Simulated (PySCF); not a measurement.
# C₇H₅F₃: runs on many settings, part 2 of 2

PySCF 2.14.0. Atoms count from 0. The steps go on from the part before.

## (4) Nuclear shieldings: HCTH407/MINI

The job: settings as JSON, then the geometry in Å.

```
{"job": {"kind": "nmr", "xc": "HCTH407", "basis": "MINI", "pop": false, "scf": {"guess": "sap"}, "grid": 3}, "charge": 0, "multiplicity": 1}
F     -2.223298    -2.013719    -1.280766
C     -1.650963    -0.954905    -0.712247
C     -1.347687     0.273864    -1.109944
C     -0.710481     0.614707     0.223953
C      0.733230     0.163131     0.348960
C      1.992567     0.899694     0.061601
F      2.066200     2.041214     0.796692
F      2.039708     1.293311    -1.238510
C      0.423769    -1.076525     0.727805
C     -1.069439    -0.835522     0.672076
H     -1.436906     0.835169    -2.016861
H     -1.026796     1.507348     0.747838
H      2.896914     0.305399     0.268977
H      0.985961    -1.961427     0.955797
H     -1.677192    -1.083750     1.532716
```

With the program's defaults for keys left out, this is: GIAO HCTH407/MINI NMR shielding, non-relativistic, gas phase.

Standard output:

```text
final grid: 190656 points
cycle   1  E = -540.1744389369  dE =  1.226e+01  |g| = 4.947e+00  |ddm| = 1.790e+01
cycle   2  E = -443.8379994796  dE =  9.634e+01  |g| = 6.144e+00  |ddm| = 3.410e+01
cycle   3  E = -548.0724409959  dE = -1.042e+02  |g| = 4.152e+00  |ddm| = 3.442e+01
cycle   4  E = -555.4470773511  dE = -7.375e+00  |g| = 3.561e+00  |ddm| = 1.313e+01
cycle   5  E = -559.8779358153  dE = -4.431e+00  |g| = 2.966e+00  |ddm| = 9.195e+00
cycle   6  E = -564.2025546923  dE = -4.325e+00  |g| = 1.244e+00  |ddm| = 6.134e+00
cycle   7  E = -560.1575895859  dE =  4.045e+00  |g| = 2.933e+00  |ddm| = 6.077e+00
cycle   8  E = -559.5879544987  dE =  5.696e-01  |g| = 2.912e+00  |ddm| = 7.548e-01
cycle   9  E = -564.5544266416  dE = -4.966e+00  |g| = 9.675e-01  |ddm| = 6.484e+00
cycle  10  E = -564.2750878640  dE =  2.793e-01  |g| = 1.193e+00  |ddm| = 2.379e+00
cycle  11  E = -564.8681243614  dE = -5.930e-01  |g| = 2.715e-01  |ddm| = 2.935e+00
cycle  12  E = -564.8789868498  dE = -1.086e-02  |g| = 2.282e-01  |ddm| = 8.340e-01
cycle  13  E = -564.8920175535  dE = -1.303e-02  |g| = 1.152e-01  |ddm| = 4.818e-01
cycle  14  E = -564.8961054735  dE = -4.088e-03  |g| = 3.862e-02  |ddm| = 2.332e-01
cycle  15  E = -564.8966194599  dE = -5.140e-04  |g| = 8.436e-03  |ddm| = 7.442e-02
cycle  16  E = -564.8966431160  dE = -2.366e-05  |g| = 1.793e-03  |ddm| = 1.707e-02
cycle  17  E = -564.8966440677  dE = -9.517e-07  |g| = 7.485e-04  |ddm| = 4.123e-03
cycle  18  E = -564.8966442554  dE = -1.877e-07  |g| = 1.598e-04  |ddm| = 1.386e-03
cycle  19  E = -564.8966442643  dE = -8.868e-09  |g| = 3.841e-05  |ddm| = 3.409e-04
cycle  20  E = -564.8966442646  dE = -3.549e-10  |g| = 2.260e-05  |ddm| = 9.789e-05
converged SCF energy = -564.8966442646

GIAO shielding tensors (ppm)
atom      isotropic    diamagn.    paramagn.     s11        s22        s33       span
  0 F      240.008     454.759    -214.752    103.581    144.294    472.148    368.567
  1 C       99.292     252.332    -153.040     37.920    111.551    148.403    110.483
  2 C      123.840     246.598    -122.757     62.232    126.755    182.534    120.302
  3 C      177.218     230.987     -53.769    153.154    179.529    198.972     45.819
  4 C      111.913     238.645    -126.731     36.640    106.819    192.280    155.640
  5 C      132.728     236.814    -104.086    102.154    138.073    157.958     55.803
  6 F      361.272     455.720     -94.449    262.336    344.624    476.855    214.518
  7 F      364.492     455.441     -90.949    259.574    346.533    487.369    227.795
  8 C      104.602     246.500    -141.898     36.584     91.704    185.518    148.934
  9 C      167.446     239.530     -72.084    151.116    165.489    185.733     34.617
 10 H       24.732      26.033      -1.301     20.980     23.212     30.004      9.024
 11 H       26.454      25.355       1.098     21.880     24.735     32.746     10.866
 12 H       23.891      23.649       0.242     19.710     21.927     30.035     10.325
 13 H       23.760      26.983      -3.223     21.115     22.481     27.684      6.568
 14 H       26.108      28.690      -2.581     22.125     23.620     32.581     10.456
```

It took 11 s on 1 thread of Intel Xeon 6975P-C, shared host.

Shifts follow as δ = σ(reference) − σ, with reference shieldings (ppm) from runs at the same level and on the same kind of geometry: 1H TMS 30.67, 13C TMS 217.8, 19F CFCl3 184.2. The references are single molecules in the gas phase, so shifts against H2O, NH3, PH3, H3PO4 or CFCl3 are not on the usual liquid scales and can be off by tens of ppm.

| atoms | environment | σ (ppm) | δ (ppm) |
| --- | --- | --- | --- |
| C1 | fully substituted alkene carbon | 99.3 | 118.5 |
| C8 | alkene CH | 104.6 | 113.2 |
| C4 | fully substituted alkene carbon | 111.9 | 105.9 |
| C2 | alkene CH | 123.8 | 94.0 |
| C5 | allylic sp3 CH bonded to 2 F | 132.7 | 85.1 |
| C9 | allylic sp3 CH | 167.4 | 50.4 |
| C3 | allylic sp3 CH | 177.2 | 40.6 |
| H13 | hydrogen on an alkene CH | 23.76 | 6.91 |
| H12 | hydrogen on an allylic sp3 CH bonded to 2 F | 23.89 | 6.78 |
| H10 | hydrogen on an alkene CH | 24.73 | 5.94 |
| H14 | hydrogen on an allylic sp3 CH | 26.11 | 4.56 |
| H11 | hydrogen on an allylic sp3 CH | 26.45 | 4.22 |
| F0 | vinylic fluorine | 240.0 | -55.9 |
| F6 | fluorine of a CF2 group | 361.3 | -177.1 |
| F7 | fluorine of a CF2 group | 364.5 | -180.3 |

Ring of atoms C1, C2, C3, C9: NICS(0) -15.4, NICS(1) -7.2, NICS(1)zz -8.3 ppm (means of both faces).

Ring of atoms C3, C4, C8, C9: NICS(0) -10.0, NICS(1) -6.7, NICS(1)zz -5.7 ppm (means of both faces).

## (5) Ultraviolet spectrum: PBE0/def2-SVPD

The job, as its differences from that of step 4:

```diff
@@ -1,2 +1,2 @@
-{"job": {"kind": "nmr", "xc": "HCTH407", "basis": "MINI", "pop": false, "scf": {"guess": "sap"}, "grid": 3}, "charge": 0, "multiplicity": 1}
+{"job": {"kind": "uv", "xc": "PBE0", "basis": "def2-SVPD", "nstates": 6, "ntriplets": 0, "tda": true, "scf": {"aux": "def2-qzvpp-jkfit"}}, "charge": 0, "multiplicity": 1}
 F     -2.223298    -2.013719    -1.280766
```

Method: TDA PBE0/def2-SVPD, vertical, gas phase, core orbitals frozen in the response.

Standard output:

```text
final grid: 140128 points
cycle   1  E = -568.0711073737  dE =  1.860e+00  |g| = 7.352e-01  |ddm| = 7.183e+00
cycle   2  E = -567.9846206387  dE =  8.649e-02  |g| = 1.036e+00  |ddm| = 2.337e+00
cycle   3  E = -568.1699543258  dE = -1.853e-01  |g| = 8.184e-02  |ddm| = 1.475e+00
cycle   4  E = -568.1709207183  dE = -9.664e-04  |g| = 4.840e-02  |ddm| = 2.814e-01
cycle   5  E = -568.1714232515  dE = -5.025e-04  |g| = 1.624e-02  |ddm| = 1.412e-01
cycle   6  E = -568.1714800926  dE = -5.684e-05  |g| = 5.566e-03  |ddm| = 4.286e-02
cycle   7  E = -568.1714872221  dE = -7.129e-06  |g| = 1.173e-03  |ddm| = 1.308e-02
cycle   8  E = -568.1714875398  dE = -3.177e-07  |g| = 2.618e-04  |ddm| = 2.814e-03
cycle   9  E = -568.1714875551  dE = -1.533e-08  |g| = 1.097e-04  |ddm| = 7.996e-04
cycle  10  E = -568.1714875576  dE = -2.464e-09  |g| = 2.854e-05  |ddm| = 2.658e-04
cycle  11  E = -568.1714875577  dE = -1.946e-10  |g| = 5.284e-06  |ddm| = 1.104e-04
converged SCF energy = -568.1714875577

Static polarisability (au): isotropic 75.040, principal 61.441 75.481 88.199

Singlet excitations
state   eV       nm        f      main configurations
  1   5.2010    238.4   0.00033   H->L 0.93
  2   6.1052    203.1   0.03094   H-1->L 0.74, H->L+1 0.09
  3   6.9697    177.9   0.00123   H-2->L 0.83
  4   7.0455    176.0   0.02345   H-3->L 0.56, H->L+1 0.24
  5   7.1076    174.4   0.00727   H->L+2 0.45, H-3->L 0.18, H->L+3 0.17
  6   7.2981    169.9   0.00252   H-1->L+1 0.31, H->L+2 0.30, H->L+3 0.27
```

Run time: 28 s. Hardware: 1 thread of Intel Xeon 6975P-C, shared host; peak memory 0.95 GiB.

The orbitals next to the gap, with their largest atomic shares:

| orbital | eV | atoms |
| --- | --- | --- |
| HOMO−3 | -9.73 | C9 22 %, C3 21 %, C2 12 % |
| HOMO−2 | -9.57 | C5 14 %, C4 14 %, F6 12 % |
| HOMO−1 | -8.10 | C4 24 %, C8 23 %, C3 12 % |
| HOMO | -7.40 | C2 31 %, C1 26 %, C4 11 % |
| LUMO | -1.04 | C8 27 %, C4 24 %, C1 7 % |
| LUMO+1 | 0.46 | C2 23 %, C1 22 %, C8 13 % |
| LUMO+2 | 0.84 | C5 17 %, C8 10 %, C1 9 % |

With each of the 6 states as a Gaussian band of 0.4 eV half-width at 1/e, the curve within the window shown has maxima at 203 nm (ε 1,300), 175 nm (ε 1,400) L/(mol cm). Beyond the last state computed it falls off for lack of states. The curve at chosen wavelengths:

```tsv
nm	ε (L/mol/cm)
163	269
167	672
171	1138
176	1355
180	1127
184	791
188	628
193	784
197	1050
201	1236
205	1225
210	961
214	672
218	414
222	229
227	100
231	51
235	29
239	20
244	14
248	11
252	8
256	6
261	4
265	2
269	1
```

Ground-state properties from the same run:

| property | computed |
| --- | --- |
| dipole moment (D) | 1.79 |
| polarisability (Å³) | 11.12 |
| HOMO–LUMO gap (eV) | 6.36 |
| −ε(HOMO) (eV) | 7.40 |

## (6) TDDFT and polarisability: OLYP/pcseg-1 in tetrahydrofuran

The job, as its differences from that of step 5:

```diff
@@ -1,2 +1,2 @@
-{"job": {"kind": "uv", "xc": "PBE0", "basis": "def2-SVPD", "nstates": 6, "ntriplets": 0, "tda": true, "scf": {"aux": "def2-qzvpp-jkfit"}}, "charge": 0, "multiplicity": 1}
+{"job": {"kind": "uv", "xc": "OLYP", "basis": "pcseg-1", "solvent": "tetrahydrofuran", "nstates": 1, "ntriplets": 5, "tda": false}, "charge": 0, "multiplicity": 1}
 F     -2.223298    -2.013719    -1.280766
```

Method: TDDFT OLYP/pcseg-1, vertical, IEF-PCM tetrahydrofuran (non-equilibrium linear response), core orbitals frozen in the response.

Standard output:

```text
coarse grid: 13960 points
cycle   1  E = -568.6809458030  dE =  1.607e+00  |g| = 7.773e-01  |ddm| = 4.335e+00
cycle   2  E = -568.4603035941  dE =  2.206e-01  |g| = 1.337e+00  |ddm| = 1.748e+00
cycle   3  E = -568.7897383466  dE = -3.294e-01  |g| = 1.586e-01  |ddm| = 1.147e+00
cycle   4  E = -568.7949400614  dE = -5.202e-03  |g| = 7.084e-02  |ddm| = 2.506e-01
cycle   5  E = -568.7960150719  dE = -1.075e-03  |g| = 2.505e-02  |ddm| = 9.068e-02
cycle   6  E = -568.7961541465  dE = -1.391e-04  |g| = 8.192e-03  |ddm| = 3.042e-02
cycle   7  E = -568.7961668418  dE = -1.270e-05  |g| = 4.097e-03  |ddm| = 1.156e-02
cycle   8  E = -568.7961711285  dE = -4.287e-06  |g| = 7.547e-04  |ddm| = 4.734e-03
final grid: 140128 points
cycle   9  E = -568.8751462820  dE = -6.389e-05  |g| = 1.826e-02  |ddm| = 7.063e-02
cycle  10  E = -568.8750678821  dE =  7.840e-05  |g| = 2.854e-02  |ddm| = 4.448e-02
cycle  11  E = -568.8752006477  dE = -1.328e-04  |g| = 4.527e-03  |ddm| = 2.740e-02
cycle  12  E = -568.8752055072  dE = -4.859e-06  |g| = 1.181e-03  |ddm| = 5.477e-03
cycle  13  E = -568.8752058499  dE = -3.427e-07  |g| = 3.013e-04  |ddm| = 1.444e-03
cycle  14  E = -568.8752058707  dE = -2.087e-08  |g| = 7.783e-05  |ddm| = 3.716e-04
cycle  15  E = -568.8752058720  dE = -1.275e-09  |g| = 2.565e-05  |ddm| = 9.855e-05
cycle  16  E = -568.8752058721  dE = -1.273e-10  |g| = 9.742e-06  |ddm| = 3.274e-05
converged SCF energy = -568.8752058721

Static polarisability (au): isotropic 84.553, principal 64.328 86.369 102.962

Singlet excitations
state   eV       nm        f      main configurations
  1   4.5525    272.3   0.00057   H->L 0.92

Triplet excitations (Tamm-Dancoff, eV): 3.8669 4.2834 5.1528 5.9197 6.1948
```

Run time: 14 s. Hardware: 1 thread of Intel Xeon 6975P-C, shared host; peak memory 0.66 GiB.

This run: HOMO -5.86 eV, LUMO -1.53 eV; lowest singlet 4.55 eV.

## (7) Side by side: electronic excitations

Excitations and ground-state properties, with basis size and wall time:

| run | lowest singlet (eV) | brightest (eV) | f | gap (eV) | α (Å³) | μ (D) | functions | time |
| --- | --- | --- | --- | --- | --- | --- | --- | --- |
| PBE0/def2-SVPD | 5.20 | 6.11 | 0.031 | 6.36 | 11.12 | 1.79 | 249 | 28 s |
| OLYP/pcseg-1 in tetrahydrofuran | 4.55 | 4.55 | 0.001 | 4.33 | 12.53 | 2.05 | 165 | 14 s |

## (8) Outcome

The summary covers parts 1 to 2.

| quantity | value |
| --- | --- |
| largest coupling of the table (PBE0/MINI) | 2J(F,F) F6–F7, 547.0 Hz |
| 13C shifts against TMS (HCTH407/MINI) | 118.5, 113.2, 105.9, 94.0, 85.1, 50.4, 40.6 ppm |
| 1H shifts against TMS (HCTH407/MINI) | 6.91, 6.78, 5.94, 4.56, 4.22 ppm |
| 19F shifts against CFCl3 (HCTH407/MINI) | -55.9, -177.1, -180.3 ppm |
| lowest singlet (PBE0/def2-SVPD) | 5.20 eV (238 nm), f = 0.000 |
| brightest single state of those computed | state 2, 6.11 eV, f = 0.031 |
| range of the lowest singlet | 4.55 to 5.20 eV |
| property runs in this session | 5, of which 1 failed and 2 gave unsound results |

**Reading.** Single values in the summary come from the first run of each kind that ended normally (PBE0/MINI; HCTH407/MINI; PBE0/def2-SVPD), which need not be the best level. A minimal basis gives no usable values, so read them as a test of settings alone. In the run at PBE0/MINI, the largest coupling of the table is F6–F7, 547.0 Hz, of which the Fermi-contact term gives -14.0 Hz. Couplings across rotatable bonds belong to this one conformer; where others are populated, the observed values are averages. Density functionals describe couplings to fluorine poorly, F–F couplings above all, so those rows are rough. At HCTH407/MINI: The widest tensor belongs to F0: span 369 ppm, with a paramagnetic part of -215 ppm. The lowest singlet, at 5.20 eV, is HOMO→LUMO 0.93 and is dark; of the 6 states computed, the strongest absorption comes from state 2 at 6.11 eV. The lowest singlet runs from 4.55 eV (OLYP/pcseg-1 in tetrahydrofuran) to 5.20 eV (PBE0/def2-SVPD), while the orbital gap spans 4.33 to 6.36 eV. The lowest state need not be the same one in every run. The runs solved for a few states only, so the brightest column depends on that window. Couplings from bases without tight functions are rough.
